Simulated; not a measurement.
Runs of the program on WS. It takes space group Pm-3m (No. 221, cubic). The conventional cell has a = 3.445 Å, b = 3.445 Å, c = 3.445 Å, α = 90.00°, β = 90.00°, γ = 90.00°. W (site symmetry m-3m) has 8 S at 2.98 Å as nearest neighbours. S (site symmetry m-3m) is surrounded by 8 W at 2.98 Å. The cell was built by a generator and needn't be a form met in nature.

| task | level | cell | points for each segment of the path | gap on the mesh (eV) | pressure (GPa) | relaxed volume (Å³/atom) |
| --- | --- | --- | --- | --- | --- | --- |
| relaxation of cell and atoms | B3LYP | relaxed | - | none | 0.0 | 13.88 |
| single point | B3LYP | as given | - | none | -32.1 | - |
| band structure | HSEsol | as given | 4 | none | -41.9 | - |
| relaxation of cell and atoms | HSE06 | relaxed | - | none | 0.0 | (a) |
| relaxation of cell and atoms | HSE03 | relaxed | - | none | 0.0 | 13.21 |
| relaxation of cell and atoms | PBE0 | relaxed | - | none | 0.0 | 13.16 |
| single point | PBEsol0 | as given | - | none | -42.2 | - |
| band structure | HSE03 | as given | 4 | none | -38.7 | - |

Alike in all rows: potentials or basis built-in PAW; no spin polarisation; k mesh 4 × 4 × 4; cutoff (eV) 420; smearing fermi-dirac 0.05 eV; the mesh is coarse, so values aren't converged.

Estimate the missing entries.

(a) 13.18.

Caveats: all runs use coarse meshes; the PAW data sets come from PBE, with cores solved anew for the run's functional, which leaves a small shift of forces and pressure; the volume moved by over 15 % (some runs); the plane-wave basis is chosen anew once the cell has moved, so the energies of steps on either side of that aren't comparable (some runs); the pressure on the cell as given is tens of GPa (some runs); the thresholds are loose for stress (some runs); spin-orbit coupling is left out, which moves the levels of the heavy elements (some runs).

A k mesh can miss the band edges, and the runs leave out spin-orbit coupling on W.

A gap of «none» marks a metal or a gap under the smearing width.

Cost: 8 timed runs behind this (inputs of 2 atoms) took 17 s to 3.6 min of wall time each (median 62 s), on one NVIDIA H100 GPU, with 2 threads of AMD EPYC 7R13 (Zen 3). Among them: HSE03 band structure, 17 s; HSEsol band structure, 23 s; HSE03 cell relaxation, 58 s; PBEsol0 single point, 67 s; PBE0 cell relaxation, 2.5 min; HSE06 cell relaxation, 3.6 min. The times give a sense of scale, and aren't a controlled comparison. The hosts were shared, and the program was a development build.
